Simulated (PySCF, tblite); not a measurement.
# Si3NH9: changes of charge, electronic excitations, EPR parameters, part 3 of 4

tblite 0.8.0 and PySCF 2.14.0. Atoms count from 0. Earlier steps stand in the parts before.

### Step 20. Single point (Si3NH9): CAM-B3LYP-D3(BJ)/6-31G

Geometry: PBE0-D3(BJ)/def2-SVP, that of another charge or spin state.

The job: settings as JSON, then the geometry in Å.

```
{"job": {"kind": "sp", "xc": "CAM-B3LYP", "basis": "6-31G", "d3": "d3bj", "grid": 2}, "charge": 0, "multiplicity": 1}
Si     0.391027     1.704451    -0.467996
N     -0.001058     0.000753     0.079123
Si    -1.718425    -0.440144     0.539683
Si     1.324595    -1.260355     0.168580
H     -0.484653     1.896017    -1.656310
H     -0.027733     2.547018     0.685175
H      1.843369     1.731611    -0.759081
H     -2.527702     0.790182     0.378600
H     -2.060951    -1.536629    -0.406842
H     -1.591320    -0.922032     1.942087
H      0.679848    -2.522351     0.600270
H      1.882404    -1.285233    -1.210628
H      2.279128    -0.683741     1.154996
```

Log:

```text
coarse grid: 11520 points
cycle   1  E = -928.4551822952  dE = -1.644e-01  |g| = 5.130e-01  |ddm| = 2.984e+00
cycle   2  E = -928.3969007983  dE =  5.828e-02  |g| = 7.275e-01  |ddm| = 1.133e+00
cycle   3  E = -928.5207941002  dE = -1.239e-01  |g| = 3.587e-02  |ddm| = 7.059e-01
cycle   4  E = -928.5212274776  dE = -4.334e-04  |g| = 7.975e-03  |ddm| = 6.869e-02
cycle   5  E = -928.5212537890  dE = -2.631e-05  |g| = 5.054e-04  |ddm| = 1.841e-02
cycle   6  E = -928.5212539189  dE = -1.299e-07  |g| = 4.566e-05  |ddm| = 1.406e-03
final grid: 95120 points
cycle   7  E = -928.4575474589  dE = -1.709e-06  |g| = 1.324e-03  |ddm| = 6.206e-03
cycle   8  E = -928.4575470896  dE =  3.693e-07  |g| = 1.941e-03  |ddm| = 3.215e-03
cycle   9  E = -928.4575479430  dE = -8.534e-07  |g| = 6.999e-05  |ddm| = 1.697e-03
cycle  10  E = -928.4575479460  dE = -2.970e-09  |g| = 2.131e-05  |ddm| = 2.143e-04
converged SCF energy = -928.4575479460
```

It took 2.3 s on 1 thread of Arm Neoverse V1, shared host; peak memory 0.6 GiB.

### Step 21. Single point (Si3NH9+ (doublet), [SiH3][N+]([SiH3])[SiH3]): CAM-B3LYP-D3(BJ)/6-31G

Geometry: PBE0-D3(BJ)/def2-SVP.

Settings changed since step 20:

```diff
@@ -1,2 +1,2 @@
-{"job": {"kind": "sp", "xc": "CAM-B3LYP", "basis": "6-31G", "d3": "d3bj", "grid": 2}, "charge": 0, "multiplicity": 1}
+{"job": {"kind": "sp", "xc": "CAM-B3LYP", "basis": "6-31G", "d3": "d3bj", "grid": 2}, "charge": 1, "multiplicity": 2}
 Si     0.391027     1.704451    -0.467996
```

Log:

```text
final grid: 95120 points
cycle   1  E = -928.0194843267  dE =  6.483e-02  |g| = 5.480e-01  |ddm| = 8.463e-01
cycle   2  E = -927.8861132663  dE =  1.334e-01  |g| = 7.375e-01  |ddm| = 1.053e+00
cycle   3  E = -928.1647427383  dE = -2.786e-01  |g| = 1.739e-02  |ddm| = 6.741e-01
cycle   4  E = -928.1656102069  dE = -8.675e-04  |g| = 8.907e-03  |ddm| = 5.076e-02
cycle   5  E = -928.1657765707  dE = -1.664e-04  |g| = 3.706e-03  |ddm| = 2.042e-02
cycle   6  E = -928.1658103573  dE = -3.379e-05  |g| = 6.916e-04  |ddm| = 1.491e-02
cycle   7  E = -928.1658111373  dE = -7.800e-07  |g| = 2.695e-04  |ddm| = 2.181e-03
cycle   8  E = -928.1658112981  dE = -1.608e-07  |g| = 4.262e-05  |ddm| = 1.097e-03
cycle   9  E = -928.1658113034  dE = -5.302e-09  |g| = 9.568e-06  |ddm| = 2.098e-04
converged SCF energy = -928.1658113034
```

Wall time 4.8 s (1 thread of Arm Neoverse V1, shared host); peak memory 0.6 GiB.

### Step 22. Changes of charge: CAM-B3LYP-D3(BJ)/6-31G

This step combines the energies above: geometries from PBE0-D3(BJ)/def2-SVP, zero-point and thermal terms from PBE0-D3(BJ)/def2-SVP.

The job: settings as JSON, then the geometry in Å.

```
{"job": {"kind": "rx", "dirs": [1], "geom": {"xc": "PBE0", "basis": "def2-SVP", "d3": "d3bj", "grid": 1}, "hess": 1, "level": {"xc": "CAM-B3LYP", "basis": "6-31G", "d3": "d3bj"}}, "charge": 0, "multiplicity": 1}
Si     0.322796     1.642089    -0.438982
N     -0.000113    -0.002685     0.077354
Si    -1.627892    -0.467797     0.534007
Si     1.305758    -1.170759     0.152726
H     -0.467399     1.999477    -1.655882
H     -0.003105     2.630315     0.633531
H      1.780734     1.725086    -0.756551
H     -2.487871     0.745492     0.385162
H     -2.157128    -1.555753    -0.342705
H     -1.686337    -0.941337     1.950151
H      0.709441    -2.475169     0.572413
H      1.967518    -1.336209    -1.176512
H      2.349063    -0.768564     1.144249
```

Output (the driver's rows laid out field by field):

```text
ionisation and electron attachment, CAM-B3LYP-D3(BJ)/6-31G // PBE0-D3(BJ)/def2-SVP

row 1
  change                  oxidation
  charge                  1
  multiplicity            2
  vertical_ev             9.0182
  vertical_s2             0.758
  formula                 H9NSi3
  smiles                  [SiH3][N+]([SiH3])[SiH3]
  kept                    yes
  pieces                  1
  adiabatic_electronic_ev 8.389
  adiabatic_ev            8.3302
  free_energy_ev          8.3096
  s2                      0.756
  bonds_moved             1 2 1.753 1.832; 1 3 1.754 1.832; 0 1 1.754 1.832; 2 7 1.495 1.481
  spin_on                 1 N 0.906
  charge_moved            1 N 0.39
  vertical_back_ev        7.9386
  relaxation_parent_ev    0.4504
  relaxation_ion_ev       0.6292
  reorganisation_ev       1.0796
```

Wall time 14 s (1 thread of Arm Neoverse V1, shared host); peak memory 0.6 GiB.

Energy taken up on oxidation, or given off on reduction (eV; adiabatic with zero-point energy):

| change | product | vertical | adiabatic | free energy | reorganisation | ⟨S²⟩ |
| --- | --- | --- | --- | --- | --- | --- |
| oxidation (multiplicity 2) | [SiH3][N+]([SiH3])[SiH3] | 9.02 | 8.33 | 8.31 | 1.08 | 0.76 |

On oxidation to multiplicity 2 charge changes most on N1 (+0.39 e); the spin sits on N1 (0.91); the bond N1–Si2 goes from 1.753 to 1.832 Å.

### Step 23. Single point (Si₃NH₉): TPSSh-D3(BJ)/6-31G

Geometry: PBE0-D3(BJ)/def2-SVP.

Settings changed since step 22:

```diff
@@ -1,2 +1,2 @@
-{"job": {"kind": "rx", "dirs": [1], "geom": {"xc": "PBE0", "basis": "def2-SVP", "d3": "d3bj", "grid": 1}, "hess": 1, "level": {"xc": "CAM-B3LYP", "basis": "6-31G", "d3": "d3bj"}}, "charge": 0, "multiplicity": 1}
+{"job": {"kind": "sp", "xc": "TPSSh", "basis": "6-31G", "d3": "d3bj", "grid": 3}, "charge": 0, "multiplicity": 1}
 Si     0.322796     1.642089    -0.438982
```

Log:

```text
coarse grid: 46608 points
cycle   1  E = -928.5197010229  dE = -2.324e-02  |g| = 5.058e-01  |ddm| = 3.135e+00
cycle   2  E = -928.3692162768  dE =  1.505e-01  |g| = 9.287e-01  |ddm| = 1.340e+00
cycle   3  E = -928.5746481991  dE = -2.054e-01  |g| = 7.521e-02  |ddm| = 1.042e+00
cycle   4  E = -928.5765258138  dE = -1.878e-03  |g| = 1.518e-02  |ddm| = 1.549e-01
cycle   5  E = -928.5766241085  dE = -9.829e-05  |g| = 5.533e-04  |ddm| = 2.894e-02
cycle   6  E = -928.5766242376  dE = -1.291e-07  |g| = 6.618e-05  |ddm| = 1.230e-03
final grid: 159720 points
cycle   7  E = -928.5765323472  dE = -3.657e-08  |g| = 1.909e-04  |ddm| = 1.341e-03
cycle   8  E = -928.5765323238  dE =  2.342e-08  |g| = 3.749e-04  |ddm| = 5.805e-04
cycle   9  E = -928.5765323564  dE = -3.257e-08  |g| = 1.144e-05  |ddm| = 3.673e-04
cycle  10  E = -928.5765323565  dE = -5.775e-11  |g| = 1.940e-06  |ddm| = 2.679e-05
converged SCF energy = -928.5765323565
```

Wall time 4.8 s (1 thread of Arm Neoverse V1, shared host); peak memory 0.61 GiB.

### Step 24. Single point (Si₃NH₉+ (doublet)): TPSSh-D3(BJ)/6-31G

Geometry: PBE0-D3(BJ)/def2-SVP, that of another charge or spin state.

Settings changed since step 23:

```diff
@@ -1,2 +1,2 @@
-{"job": {"kind": "sp", "xc": "TPSSh", "basis": "6-31G", "d3": "d3bj", "grid": 3}, "charge": 0, "multiplicity": 1}
+{"job": {"kind": "sp", "xc": "TPSSh", "basis": "6-31G", "d3": "d3bj", "grid": 3}, "charge": 1, "multiplicity": 2}
 Si     0.322796     1.642089    -0.438982
```

Log:

```text
final grid: 159720 points
cycle   1  E = -927.9483149691  dE =  2.366e-01  |g| = 7.665e-01  |ddm| = 1.038e+00
cycle   2  E = -926.8726358359  dE =  1.076e+00  |g| = 1.495e+00  |ddm| = 2.346e+00
cycle   3  E = -928.2497509612  dE = -1.377e+00  |g| = 2.139e-02  |ddm| = 1.884e+00
cycle   4  E = -928.2504460176  dE = -6.951e-04  |g| = 3.004e-02  |ddm| = 7.020e-02
cycle   5  E = -928.2509652163  dE = -5.192e-04  |g| = 8.905e-03  |ddm| = 3.829e-02
cycle   6  E = -928.2510105742  dE = -4.536e-05  |g| = 1.264e-03  |ddm| = 1.178e-02
cycle   7  E = -928.2510119185  dE = -1.344e-06  |g| = 3.470e-04  |ddm| = 2.767e-03
cycle   8  E = -928.2510120130  dE = -9.453e-08  |g| = 1.045e-04  |ddm| = 6.370e-04
cycle   9  E = -928.2510120204  dE = -7.427e-09  |g| = 1.410e-05  |ddm| = 1.565e-04
converged SCF energy = -928.2510120204
```

Wall time 11 s (1 thread of Arm Neoverse V1, shared host); peak memory 0.61 GiB.

### Step 25. Single point (Si3NH9): TPSSh-D3(BJ)/6-31G

Geometry: PBE0-D3(BJ)/def2-SVP, that of another charge or spin state.

The job: settings as JSON, then the geometry in Å.

```
{"job": {"kind": "sp", "xc": "TPSSh", "basis": "6-31G", "d3": "d3bj", "grid": 3}, "charge": 0, "multiplicity": 1}
Si     0.391027     1.704451    -0.467996
N     -0.001058     0.000753     0.079123
Si    -1.718425    -0.440144     0.539683
Si     1.324595    -1.260355     0.168580
H     -0.484653     1.896017    -1.656310
H     -0.027733     2.547018     0.685175
H      1.843369     1.731611    -0.759081
H     -2.527702     0.790182     0.378600
H     -2.060951    -1.536629    -0.406842
H     -1.591320    -0.922032     1.942087
H      0.679848    -2.522351     0.600270
H      1.882404    -1.285233    -1.210628
H      2.279128    -0.683741     1.154996
```

Log:

```text
coarse grid: 46608 points
cycle   1  E = -928.4896690853  dE = -1.518e-01  |g| = 5.531e-01  |ddm| = 3.090e+00
cycle   2  E = -928.2168889013  dE =  2.728e-01  |g| = 1.158e+00  |ddm| = 1.896e+00
cycle   3  E = -928.5608724383  dE = -3.440e-01  |g| = 6.517e-02  |ddm| = 1.489e+00
cycle   4  E = -928.5622366953  dE = -1.364e-03  |g| = 1.792e-02  |ddm| = 1.469e-01
cycle   5  E = -928.5623716688  dE = -1.350e-04  |g| = 5.220e-04  |ddm| = 3.421e-02
cycle   6  E = -928.5623717922  dE = -1.234e-07  |g| = 9.639e-05  |ddm| = 1.238e-03
final grid: 159720 points
cycle   7  E = -928.5622805981  dE = -4.156e-08  |g| = 1.787e-04  |ddm| = 1.652e-03
cycle   8  E = -928.5622805774  dE =  2.071e-08  |g| = 3.516e-04  |ddm| = 5.241e-04
cycle   9  E = -928.5622806063  dE = -2.885e-08  |g| = 2.021e-05  |ddm| = 3.635e-04
cycle  10  E = -928.5622806064  dE = -1.567e-10  |g| = 2.181e-06  |ddm| = 3.719e-05
converged SCF energy = -928.5622806064
```

Wall time 4.9 s (1 thread of Arm Neoverse V1, shared host); peak memory 0.61 GiB.

### Step 26. Single point (Si3NH9+ (doublet), [SiH3][N+]([SiH3])[SiH3]): TPSSh-D3(BJ)/6-31G

Geometry: PBE0-D3(BJ)/def2-SVP.

Settings changed since step 25:

```diff
@@ -1,2 +1,2 @@
-{"job": {"kind": "sp", "xc": "TPSSh", "basis": "6-31G", "d3": "d3bj", "grid": 3}, "charge": 0, "multiplicity": 1}
+{"job": {"kind": "sp", "xc": "TPSSh", "basis": "6-31G", "d3": "d3bj", "grid": 3}, "charge": 1, "multiplicity": 2}
 Si     0.391027     1.704451    -0.467996
```

Log:

```text
final grid: 159720 points
cycle   1  E = -927.8681435565  dE =  3.199e-01  |g| = 8.823e-01  |ddm| = 1.163e+00
cycle   2  E = -926.3352748920  dE =  1.533e+00  |g| = 1.688e+00  |ddm| = 2.918e+00
cycle   3  E = -928.2702316480  dE = -1.935e+00  |g| = 3.145e-02  |ddm| = 2.518e+00
cycle   4  E = -928.2722892828  dE = -2.058e-03  |g| = 3.504e-02  |ddm| = 1.126e-01
cycle   5  E = -928.2730636776  dE = -7.744e-04  |g| = 1.137e-02  |ddm| = 5.068e-02
cycle   6  E = -928.2731398204  dE = -7.614e-05  |g| = 1.842e-03  |ddm| = 1.516e-02
cycle   7  E = -928.2731427452  dE = -2.925e-06  |g| = 3.975e-04  |ddm| = 3.909e-03
cycle   8  E = -928.2731429082  dE = -1.631e-07  |g| = 9.611e-05  |ddm| = 8.749e-04
cycle   9  E = -928.2731429193  dE = -1.107e-08  |g| = 1.159e-05  |ddm| = 2.310e-04
cycle  10  E = -928.2731429196  dE = -2.442e-10  |g| = 4.060e-06  |ddm| = 3.782e-05
converged SCF energy = -928.2731429196
```

Run time: 12 s. Hardware: 1 thread of Arm Neoverse V1, shared host; peak memory 0.61 GiB.

### Step 27. Changes of charge: TPSSh-D3(BJ)/6-31G

This step combines the energies above: geometries from PBE0-D3(BJ)/def2-SVP, zero-point and thermal terms from PBE0-D3(BJ)/def2-SVP.

The job: settings as JSON, then the geometry in Å.

```
{"job": {"kind": "rx", "dirs": [1], "geom": {"xc": "PBE0", "basis": "def2-SVP", "d3": "d3bj", "grid": 1}, "hess": 1, "level": {"xc": "TPSSh", "basis": "6-31G", "d3": "d3bj", "grid": 3}}, "charge": 0, "multiplicity": 1}
Si     0.322796     1.642089    -0.438982
N     -0.000113    -0.002685     0.077354
Si    -1.627892    -0.467797     0.534007
Si     1.305758    -1.170759     0.152726
H     -0.467399     1.999477    -1.655882
H     -0.003105     2.630315     0.633531
H      1.780734     1.725086    -0.756551
H     -2.487871     0.745492     0.385162
H     -2.157128    -1.555753    -0.342705
H     -1.686337    -0.941337     1.950151
H      0.709441    -2.475169     0.572413
H      1.967518    -1.336209    -1.176512
H      2.349063    -0.768564     1.144249
```

Output (the driver's rows laid out field by field):

```text
ionisation and electron attachment, TPSSh-D3(BJ)/6-31G // PBE0-D3(BJ)/def2-SVP

row 1
  change                  oxidation
  charge                  1
  multiplicity            2
  vertical_ev             8.8579
  vertical_s2             0.756
  formula                 H9NSi3
  smiles                  [SiH3][N+]([SiH3])[SiH3]
  kept                    yes
  pieces                  1
  adiabatic_electronic_ev 8.2556
  adiabatic_ev            8.1969
  free_energy_ev          8.1763
  s2                      0.755
  bonds_moved             1 2 1.753 1.832; 1 3 1.754 1.832; 0 1 1.754 1.832; 2 7 1.495 1.481
  spin_on                 1 N 0.857
  charge_moved            1 N 0.367
  vertical_back_ev        7.8678
  relaxation_parent_ev    0.3878
  relaxation_ion_ev       0.6022
  reorganisation_ev       0.99
```

Run time: 32 s. Hardware: 1 thread of Arm Neoverse V1, shared host; peak memory 0.61 GiB.

Energy taken up on oxidation, or given off on reduction (eV; adiabatic with zero-point energy):

| change | product | vertical | adiabatic | free energy | reorganisation | ⟨S²⟩ |
| --- | --- | --- | --- | --- | --- | --- |
| oxidation (multiplicity 2) | [SiH3][N+]([SiH3])[SiH3] | 8.86 | 8.20 | 8.18 | 0.99 | 0.76 |

On oxidation to multiplicity 2 charge changes most on N1 (+0.37 e); the spin sits on N1 (0.86); the bond N1–Si2 goes from 1.753 to 1.832 Å.

### Step 28. Single point (Si₃NH₉): HF/ma-def2-TZVP

Geometry: PBE0-D3(BJ)/def2-SVP.

Settings changed since step 27:

```diff
@@ -1,2 +1,2 @@
-{"job": {"kind": "rx", "dirs": [1], "geom": {"xc": "PBE0", "basis": "def2-SVP", "d3": "d3bj", "grid": 1}, "hess": 1, "level": {"xc": "TPSSh", "basis": "6-31G", "d3": "d3bj", "grid": 3}}, "charge": 0, "multiplicity": 1}
+{"job": {"kind": "sp", "xc": "HF", "basis": "ma-def2-TZVP", "grid": 2}, "charge": 0, "multiplicity": 1}
 Si     0.322796     1.642089    -0.438982
```

Log:

```text
final grid: 95120 points
cycle   1  E = -926.5442511841  dE = -2.254e-01  |g| = 4.022e-01  |ddm| = 2.476e+00
cycle   2  E = -926.6030598498  dE = -5.881e-02  |g| = 1.484e-01  |ddm| = 4.202e-01
cycle   3  E = -926.6092559729  dE = -6.196e-03  |g| = 7.238e-02  |ddm| = 1.491e-01
cycle   4  E = -926.6107136683  dE = -1.458e-03  |g| = 1.073e-02  |ddm| = 6.484e-02
cycle   5  E = -926.6107533801  dE = -3.971e-05  |g| = 2.259e-03  |ddm| = 1.130e-02
cycle   6  E = -926.6107567008  dE = -3.321e-06  |g| = 6.299e-04  |ddm| = 3.917e-03
cycle   7  E = -926.6107570332  dE = -3.324e-07  |g| = 1.501e-04  |ddm| = 1.427e-03
cycle   8  E = -926.6107570500  dE = -1.679e-08  |g| = 2.362e-05  |ddm| = 2.991e-04
cycle   9  E = -926.6107570504  dE = -4.459e-10  |g| = 4.309e-06  |ddm| = 5.303e-05
converged SCF energy = -926.6107570504
```

Wall time 3.4 s (1 thread of Arm Neoverse V1, shared host); peak memory 0.61 GiB.

### Step 29. Single point (Si₃NH₉+ (doublet)): HF/ma-def2-TZVP

Geometry: PBE0-D3(BJ)/def2-SVP, that of another charge or spin state.

Settings changed since step 28:

```diff
@@ -1,2 +1,2 @@
-{"job": {"kind": "sp", "xc": "HF", "basis": "ma-def2-TZVP", "grid": 2}, "charge": 0, "multiplicity": 1}
+{"job": {"kind": "sp", "xc": "HF", "basis": "ma-def2-TZVP", "grid": 2}, "charge": 1, "multiplicity": 2}
 Si     0.322796     1.642089    -0.438982
```

Log:

```text
final grid: 95120 points
cycle   1  E = -926.2590429485  dE = -4.488e-02  |g| = 1.791e-01  |ddm| = 3.475e-01
cycle   2  E = -926.2782408590  dE = -1.920e-02  |g| = 1.399e-01  |ddm| = 1.606e-01
cycle   3  E = -926.2884597873  dE = -1.022e-02  |g| = 4.034e-02  |ddm| = 7.358e-02
cycle   4  E = -926.2935980371  dE = -5.138e-03  |g| = 1.271e-02  |ddm| = 9.173e-02
cycle   5  E = -926.2938684224  dE = -2.704e-04  |g| = 6.511e-03  |ddm| = 1.415e-02
cycle   6  E = -926.2939818932  dE = -1.135e-04  |g| = 3.244e-03  |ddm| = 1.330e-02
cycle   7  E = -926.2940046723  dE = -2.278e-05  |g| = 1.318e-03  |ddm| = 8.534e-03
cycle   8  E = -926.2940077403  dE = -3.068e-06  |g| = 4.081e-04  |ddm| = 3.626e-03
cycle   9  E = -926.2940081815  dE = -4.412e-07  |g| = 9.820e-05  |ddm| = 1.433e-03
cycle  10  E = -926.2940082015  dE = -1.999e-08  |g| = 2.997e-05  |ddm| = 2.967e-04
cycle  11  E = -926.2940082034  dE = -1.887e-09  |g| = 1.180e-05  |ddm| = 7.957e-05
converged SCF energy = -926.2940082034
```

Wall time 5.9 s (1 thread of Arm Neoverse V1, shared host); peak memory 0.61 GiB.

### Step 30. Single point (Si₃NH₉): HF/ma-def2-TZVP

Geometry: PBE0-D3(BJ)/def2-SVP, that of another charge or spin state.

The job: settings as JSON, then the geometry in Å.

```
{"job": {"kind": "sp", "xc": "HF", "basis": "ma-def2-TZVP", "grid": 2}, "charge": 0, "multiplicity": 1}
Si     0.391027     1.704451    -0.467996
N     -0.001058     0.000753     0.079123
Si    -1.718425    -0.440144     0.539683
Si     1.324595    -1.260355     0.168580
H     -0.484653     1.896017    -1.656310
H     -0.027733     2.547018     0.685175
H      1.843369     1.731611    -0.759081
H     -2.527702     0.790182     0.378600
H     -2.060951    -1.536629    -0.406842
H     -1.591320    -0.922032     1.942087
H      0.679848    -2.522351     0.600270
H      1.882404    -1.285233    -1.210628
H      2.279128    -0.683741     1.154996
```

Log:

```text
final grid: 95120 points
cycle   1  E = -926.5083023041  dE = -4.499e-01  |g| = 4.447e-01  |ddm| = 2.446e+00
cycle   2  E = -926.5699416795  dE = -6.164e-02  |g| = 2.248e-01  |ddm| = 4.599e-01
cycle   3  E = -926.5822021090  dE = -1.226e-02  |g| = 8.218e-02  |ddm| = 1.775e-01
cycle   4  E = -926.5842971767  dE = -2.095e-03  |g| = 1.062e-02  |ddm| = 7.955e-02
cycle   5  E = -926.5843401439  dE = -4.297e-05  |g| = 2.391e-03  |ddm| = 1.290e-02
cycle   6  E = -926.5843436619  dE = -3.518e-06  |g| = 6.563e-04  |ddm| = 4.081e-03
cycle   7  E = -926.5843440451  dE = -3.832e-07  |g| = 1.723e-04  |ddm| = 1.529e-03
cycle   8  E = -926.5843440714  dE = -2.632e-08  |g| = 2.811e-05  |ddm| = 3.972e-04
cycle   9  E = -926.5843440721  dE = -6.678e-10  |g| = 3.421e-06  |ddm| = 7.570e-05
converged SCF energy = -926.5843440721
```

Run time: 3.5 s. Hardware: 1 thread of Arm Neoverse V1, shared host; peak memory 0.61 GiB.

### Step 31. Single point (Si₃NH₉+ (doublet), [SiH3][N+]([SiH3])[SiH3]): HF/ma-def2-TZVP

Geometry: PBE0-D3(BJ)/def2-SVP.

Settings changed since step 30:

```diff
@@ -1,2 +1,2 @@
-{"job": {"kind": "sp", "xc": "HF", "basis": "ma-def2-TZVP", "grid": 2}, "charge": 0, "multiplicity": 1}
+{"job": {"kind": "sp", "xc": "HF", "basis": "ma-def2-TZVP", "grid": 2}, "charge": 1, "multiplicity": 2}
 Si     0.391027     1.704451    -0.467996
```

Log:

```text
final grid: 95120 points
cycle   1  E = -926.2833064565  dE = -5.904e-02  |g| = 2.206e-01  |ddm| = 4.091e-01
cycle   2  E = -926.3048527410  dE = -2.155e-02  |g| = 1.471e-01  |ddm| = 1.822e-01
cycle   3  E = -926.3156506452  dE = -1.080e-02  |g| = 2.908e-02  |ddm| = 8.186e-02
cycle   4  E = -926.3177982374  dE = -2.148e-03  |g| = 8.317e-03  |ddm| = 5.554e-02
cycle   5  E = -926.3179100130  dE = -1.118e-04  |g| = 3.941e-03  |ddm| = 1.030e-02
cycle   6  E = -926.3179433074  dE = -3.329e-05  |g| = 1.637e-03  |ddm| = 8.060e-03
cycle   7  E = -926.3179486400  dE = -5.333e-06  |g| = 5.673e-04  |ddm| = 4.170e-03
cycle   8  E = -926.3179491981  dE = -5.581e-07  |g| = 1.605e-04  |ddm| = 1.438e-03
cycle   9  E = -926.3179492569  dE = -5.877e-08  |g| = 5.333e-05  |ddm| = 5.142e-04
cycle  10  E = -926.3179492627  dE = -5.854e-09  |g| = 1.866e-05  |ddm| = 1.518e-04
converged SCF energy = -926.3179492627
```

It took 5.4 s on 1 thread of Arm Neoverse V1, shared host; peak memory 0.61 GiB.

### Step 32. Changes of charge: HF/ma-def2-TZVP

This step combines the energies above: geometries from PBE0-D3(BJ)/def2-SVP, zero-point and thermal terms from PBE0-D3(BJ)/def2-SVP.

The job: settings as JSON, then the geometry in Å.

```
{"job": {"kind": "rx", "dirs": [1], "geom": {"xc": "PBE0", "basis": "def2-SVP", "d3": "d3bj", "grid": 1}, "hess": 1, "level": {"xc": "HF", "basis": "ma-def2-TZVP"}}, "charge": 0, "multiplicity": 1}
Si     0.322796     1.642089    -0.438982
N     -0.000113    -0.002685     0.077354
Si    -1.627892    -0.467797     0.534007
Si     1.305758    -1.170759     0.152726
H     -0.467399     1.999477    -1.655882
H     -0.003105     2.630315     0.633531
H      1.780734     1.725086    -0.756551
H     -2.487871     0.745492     0.385162
H     -2.157128    -1.555753    -0.342705
H     -1.686337    -0.941337     1.950151
H      0.709441    -2.475169     0.572413
H      1.967518    -1.336209    -1.176512
H      2.349063    -0.768564     1.144249
```

Output (the driver's rows laid out field by field):

```text
ionisation and electron attachment, HF/ma-def2-TZVP // PBE0-D3(BJ)/def2-SVP

row 1
  change                  oxidation
  charge                  1
  multiplicity            2
  vertical_ev             8.6192
  vertical_s2             0.765
  formula                 H9NSi3
  smiles                  [SiH3][N+]([SiH3])[SiH3]
  kept                    yes
  pieces                  1
  adiabatic_electronic_ev 7.9677
  adiabatic_ev            7.909
  free_energy_ev          7.8883
  s2                      0.763
  bonds_moved             1 2 1.753 1.832; 1 3 1.754 1.832; 0 1 1.754 1.832; 2 7 1.495 1.481
  spin_on                 1 N 1.027
  charge_moved            1 N 0.503
  vertical_back_ev        7.249
  relaxation_parent_ev    0.7187
  relaxation_ion_ev       0.6515
  reorganisation_ev       1.3702
```

Run time: 18 s. Hardware: 1 thread of Arm Neoverse V1, shared host; peak memory 0.61 GiB.

Energy taken up on oxidation, or given off on reduction (eV; adiabatic with zero-point energy):

```csv
change,product,vertical,adiabatic,free energy,reorganisation,⟨S²⟩
oxidation (multiplicity 2),[SiH3][N+]([SiH3])[SiH3],8.62,7.91,7.89,1.37,0.76
```

On oxidation to multiplicity 2 charge changes most on N1 (+0.50 e); the spin sits on N1 (1.03); the bond N1–Si2 goes from 1.753 to 1.832 Å.

(Part 3 of 4 ends here.)
